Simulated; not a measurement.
# ClHOZn: molecular dynamics, part 2 of 2

Aim: follow the molecule's vibrations and see whether its bonds hold. The start is relaxed first. Runs: 150 steps of 0.25 fs at constant energy, with velocities drawn for 400 K; 150 steps of 0.5 fs at constant energy, with velocities drawn for 700 K.

RKS BLYP-D4/def2-SVP. Earlier steps stand in the parts before.

## Step 6: Snapshots as a file

Extended XYZ, with forces in eV/Å:

```xyz
4
time_fs=4.8 T=276 dE=0.0321
Zn   -0.063   -0.017   -0.031   -0.188   -0.068   -0.903
O    -0.016   -0.010    1.720    0.026    0.007    0.984
H    -0.811   -0.267    2.234    0.144    0.049   -0.350
Cl    0.032    0.007   -2.167    0.018    0.011    0.269
4
time_fs=9.5 T=78 dE=0.0832
Zn   -0.063   -0.014   -0.024   -0.259   -0.098   -1.541
O    -0.022   -0.017    1.704    0.711    0.231    1.089
H    -0.753   -0.263    2.284   -0.472   -0.152   -0.009
Cl    0.032    0.005   -2.174    0.020    0.019    0.461
4
time_fs=14.0 T=41 dE=0.0927
Zn   -0.063   -0.012   -0.022   -0.275   -0.111   -1.657
O    -0.021   -0.021    1.704    0.176    0.047    1.608
H    -0.753   -0.278    2.303    0.081    0.039   -0.485
Cl    0.033    0.003   -2.177    0.018    0.024    0.533
4
time_fs=18.8 T=202 dE=0.0512
Zn   -0.065   -0.009   -0.025   -0.199   -0.100   -1.154
O    -0.016   -0.025    1.722    0.695    0.244    0.608
H    -0.773   -0.297    2.253   -0.505   -0.170    0.045
Cl    0.033    0.001   -2.179    0.008    0.026    0.501
4
time_fs=23.5 T=352 dE=0.0124
Zn   -0.067   -0.008   -0.032   -0.052   -0.069   -0.412
O    -0.005   -0.026    1.752   -0.466   -0.155    0.406
H    -0.848   -0.334    2.175    0.526    0.200   -0.363
Cl    0.034    0.000   -2.176   -0.008    0.024    0.368
4
time_fs=28.0 T=309 dE=0.0235
Zn   -0.069   -0.006   -0.040    0.167   -0.009    0.295
O     0.004   -0.028    1.782    0.178    0.110   -0.812
H    -0.870   -0.350    2.062   -0.319   -0.120    0.317
Cl    0.035   -0.002   -2.172   -0.026    0.019    0.200
4
time_fs=32.8 T=95 dE=0.0790
Zn   -0.070   -0.004   -0.047    0.321    0.033    0.829
O     0.011   -0.029    1.805   -0.859   -0.252   -1.143
H    -0.906   -0.371    1.988    0.574    0.204    0.305
Cl    0.035   -0.004   -2.167   -0.036    0.015    0.010
4
time_fs=37.5 T=50 dE=0.0905
Zn   -0.071   -0.003   -0.052    0.323    0.025    1.166
O     0.011   -0.033    1.812    0.152    0.140   -1.552
H    -0.881   -0.372    1.990   -0.447   -0.182    0.523
Cl    0.036   -0.005   -2.162   -0.029    0.017   -0.137
```

Reading of run 1. The temperature starts at 400 K and averages 223 K in the second half, where it ranges from 47 to 363 K. About half is expected from a start at a minimum: kinetic energy passes into potential energy until both shares match. The total energy strays from its start by at most 0.01 meV/atom, 0.1 % of the mean kinetic energy, which is good for a step of 0.25 fs. The bonds all hold.

## Step 7: Run 2

150 steps of 0.5 fs at constant energy, with velocities drawn for 700 K, starting from the last frame of an earlier run, with new velocities.

Input file input.yaml:

```yaml
crystal:
  periodic: [false, false, false]
  atoms:
    - { symbol: Zn, position_ang: [-0.070937, -0.002833, -0.051927] }
    - { symbol: O, position_ang: [0.011541, -0.032933, 1.812034] }
    - { symbol: H, position_ang: [-0.881293, -0.372445, 1.989872] }
    - { symbol: Cl, position_ang: [0.035674, -0.004904, -2.161759] }
basis:
  gaussian: { orbitals: def2-SVP }
hamiltonian:
  xc: blyp
  dispersion: d4
md:
  timestep: 0.5
  n_steps: 150
  ensemble: nve
  temperature: 700.0
  initial_velocities: maxwell_boltzmann
  seed: 456199
```

The run is started by

```sh
dft run input.yaml --threads 1 --pin off --max-ram 2048MiB --backend cpu --events-out ev --progress --plain --runs-dir out
```

The program printed, cut to the lines that bear on the results:

```text
Warning: RAYON_NUM_THREADS=1 ignored (pool sized by the plan → 1); use --threads N
[...]
Functional definition: BLYP
[...]
754 factors; their error is unknown
[...]
mean field -62996.36076462 eV, -2315.0735576328 hartree, gradient 1.5e-5 eV, S^2 0.000000; 0 other end points of the search recorded, 0 dependent functions left out
[...]
reference -62996.36105151 eV, -2315.0735681758 hartree; 28, 28 occupied and 40, 40 virtual orbitals, 754 factors
md step     0: t =     0.00 fs  T =   700.0 K  F+E_penalty+E_count = -62996.48294774 eV  E_kin = 0.180964 eV  conserved = -62996.30198374 eV  (28 SCF iters)
[...]
md step    19: t =     9.50 fs  T =   927.9 K  F+E_penalty+E_count = -62996.54195656 eV  E_kin = 0.239887 eV  conserved = -62996.30206958 eV  (26 SCF iters, 3 dispersion substeps)
[...]
md step    38: t =    19.00 fs  T =   449.9 K  F+E_penalty+E_count = -62996.41830222 eV  E_kin = 0.116298 eV  conserved = -62996.30200457 eV  (27 SCF iters, 3 dispersion substeps)
[...]
md step    57: t =    28.50 fs  T =   804.5 K  F+E_penalty+E_count = -62996.50976646 eV  E_kin = 0.207980 eV  conserved = -62996.30178612 eV  (27 SCF iters, 3 dispersion substeps)
[...]
md step    75: t =    37.50 fs  T =   550.3 K  F+E_penalty+E_count = -62996.44402862 eV  E_kin = 0.142272 eV  conserved = -62996.30175653 eV  (26 SCF iters, 3 dispersion substeps)
md step    76: t =    38.00 fs  T =   479.6 K  F+E_penalty+E_count = -62996.42549538 eV  E_kin = 0.123977 eV  conserved = -62996.30151796 eV  (26 SCF iters, 3 dispersion substeps)
```

## Step 8: The log goes on: dynamics from the last frame of an earlier run

Output, continued, cut to the lines that bear on the results:

```text
md step    77: t =    38.50 fs  T =   414.0 K  F+E_penalty+E_count = -62996.40834905 eV  E_kin = 0.107025 eV  conserved = -62996.30132419 eV  (27 SCF iters, 3 dispersion substeps)
[...]
md step    95: t =    47.50 fs  T =   321.8 K  F+E_penalty+E_count = -62996.38465474 eV  E_kin = 0.083193 eV  conserved = -62996.30146214 eV  (28 SCF iters, 3 dispersion substeps)
[...]
md step   113: t =    56.50 fs  T =   518.2 K  F+E_penalty+E_count = -62996.43549756 eV  E_kin = 0.133954 eV  conserved = -62996.30154388 eV  (27 SCF iters, 3 dispersion substeps)
[...]
md step   131: t =    65.50 fs  T =   245.5 K  F+E_penalty+E_count = -62996.36493821 eV  E_kin = 0.063459 eV  conserved = -62996.30147894 eV  (28 SCF iters, 3 dispersion substeps)
[...]
md step   149: t =    74.50 fs  T =   276.4 K  F+E_penalty+E_count = -62996.37284836 eV  E_kin = 0.071445 eV  conserved = -62996.30140350 eV  (27 SCF iters, 3 dispersion substeps)
[...]
md step   150: t =    75.00 fs  T =   279.0 K  F+E_penalty+E_count = -62996.37337882 eV  E_kin = 0.072125 eV  conserved = -62996.30125357 eV  (28 SCF iters, 3 dispersion substeps)
Total energy: -62996.37367085 eV, -2315.0740319279 hartree
Atom 0 at    -0.191542    -0.065211    -0.027887 Å, force    -0.045012     0.151824    -2.061915 eV/Å
Atom 1 at     0.233665     0.035551     1.626068 Å, force    -0.580808     0.828225     3.000888 eV/Å
Atom 2 at    -0.364127     0.571912     2.242435 Å, force     0.853825    -0.856544    -0.976275 eV/Å
Atom 3 at     0.143151     0.052379    -2.129348 Å, force    -0.228006    -0.123504     0.037302 eV/Å
Dipole moment:    -0.416647     0.082115     0.366687 e Å
```

It took 4.3 min on 1 thread of Arm Neoverse V2, shared host; peak memory 0.12 GiB.

## Step 9: Frames and traces

One step in 11; energies are changes from step 0:

```
time (fs)  T (K)  potential energy change (meV/atom)  total energy change (meV/atom)
      0.0    700                                 0.0                            0.00
      5.5   1006                               -19.8                           -0.03
     11.0    775                                -4.7                            0.09
     16.5    411                                18.9                            0.23
     22.0    425                                17.9                            0.14
     27.5    810                                -7.1                           -0.05
     33.0    857                               -10.2                           -0.01
     38.5    414                                18.6                            0.16
     44.0    222                                31.1                            0.22
     49.5    394                                19.9                            0.12
     55.0    596                                 6.7                           -0.02
     60.5    514                                12.0                           -0.02
     66.0    193                                32.9                            0.18
     71.5    151                                35.6                            0.16
     75.0    279                                27.4                            0.18
```

time (fs), T (K) and a bar:
```
      0.0        700 ####################
      3.5        805 #######################
      6.5        993 ##############################
     10.0        899 ###########################
     13.0        622 #################
     16.5        411 #########
     19.5        421 ##########
     23.0        538 ##############
     26.0        640 #################
     29.5        764 ######################
     32.5        886 ##########################
     36.0        673 ###################
     39.0        365 ########
     42.5        293 #####
     45.5        342 #######
     49.0        346 #######
     52.0        517 #############
     55.5        589 ################
     58.5        491 ############
     62.0        363 ########
     65.0        306 ######
     68.5        213 ##
     71.5        151 
     75.0        279 #####
```

## Step 10: Positions and forces

Extended XYZ, with forces in eV/Å:

```xyz
4
time_fs=9.5 T=928 dE=-0.0590
Zn   -0.094   -0.013   -0.030   -0.072   -0.059   -0.559
O     0.045   -0.021    1.737    0.441    0.117    0.170
H    -0.724   -0.220    2.295   -0.319   -0.069   -0.074
Cl    0.059    0.005   -2.178   -0.049    0.011    0.464
4
time_fs=19.0 T=450 dE=0.0646
Zn   -0.118   -0.025   -0.015   -0.227    0.013   -2.229
O     0.083   -0.009    1.683    0.420    0.024    1.928
H    -0.565   -0.046    2.412   -0.084   -0.010   -0.459
Cl    0.081    0.015   -2.183   -0.109   -0.026    0.759
4
time_fs=28.0 T=819 dE=-0.0308
Zn   -0.143   -0.035   -0.025    0.082    0.092   -1.114
O     0.147    0.004    1.705   -0.252    0.028    1.095
H    -0.610    0.105    2.332    0.328   -0.067   -0.500
Cl    0.100    0.025   -2.172   -0.158   -0.053    0.519
4
time_fs=37.5 T=550 dE=0.0389
Zn   -0.167   -0.045   -0.050    0.753    0.079    0.855
O     0.217    0.018    1.764   -1.455    0.161   -0.807
H    -0.685    0.248    2.136    0.874   -0.196    0.056
Cl    0.115    0.033   -2.149   -0.172   -0.044   -0.104
4
time_fs=47.0 T=345 dE=0.0922
Zn   -0.183   -0.054   -0.063    0.760    0.126    1.826
O     0.248    0.030    1.770   -1.621    0.288   -1.018
H    -0.602    0.372    2.188    0.979   -0.375   -0.222
Cl    0.127    0.040   -2.128   -0.118   -0.039   -0.586
4
time_fs=56.0 T=559 dE=0.0367
Zn   -0.188   -0.061   -0.055    0.329    0.292    1.228
O     0.239    0.040    1.709   -0.613    0.166    0.136
H    -0.388    0.445    2.371    0.385   -0.381   -0.849
Cl    0.135    0.046   -2.120   -0.101   -0.078   -0.514
4
time_fs=65.5 T=245 dE=0.1180
Zn   -0.189   -0.065   -0.034   -0.132    0.259   -1.395
O     0.223    0.042    1.627   -0.029    0.404    2.639
H    -0.264    0.494    2.375    0.337   -0.538   -1.131
Cl    0.141    0.051   -2.123   -0.177   -0.125   -0.113
4
time_fs=75.0 T=279 dE=0.1096
Zn   -0.192   -0.065   -0.028   -0.045    0.152   -2.062
O     0.234    0.036    1.626   -0.581    0.828    3.001
H    -0.364    0.572    2.242    0.854   -0.857   -0.976
Cl    0.143    0.052   -2.129   -0.228   -0.123    0.037
```

On run 2: The temperature starts at 700 K and averages 361 K in the second half, where it ranges from 112 to 596 K. The total energy strays from its start by at most 0.23 meV/atom, 0.7 % of the mean kinetic energy, so a step of 0.5 fs is short enough over this time. The bonds all hold.

## Step 11: Outcome

The summary covers parts 1 to 2.

| quantity | value |
| --- | --- |
| relaxation of the start | 4 moves, 0.114 eV lower |
| run 1: length | 150 steps of 0.25 fs |
| run 1: temperature, first and last step | 400 and 50 K |
| run 1: temperature, second half | mean 223 K, from 47 to 363 K |
| run 1: potential energy, second half | +11 meV/atom from this run's first step |
| run 1: largest change of the total energy | 0.01 meV/atom |
| run 1: bonds formed or broken | 0 |
| run 2: length | 150 steps of 0.5 fs |
| run 2: temperature, first and last step | 700 and 279 K |
| run 2: temperature, second half | mean 361 K, from 112 to 596 K |
| run 2: potential energy, second half | +22 meV/atom from this run's first step |
| run 2: largest change of the total energy | 0.23 meV/atom |
| run 2: bonds formed or broken | 0 |

Mean temperatures of the second halves: 223 K, 361 K. No bond formed or broke in any run. Averages from a run of 75 fs with 4 atoms are rough. The nuclei move classically, without zero-point motion, which matters most for hydrogen.
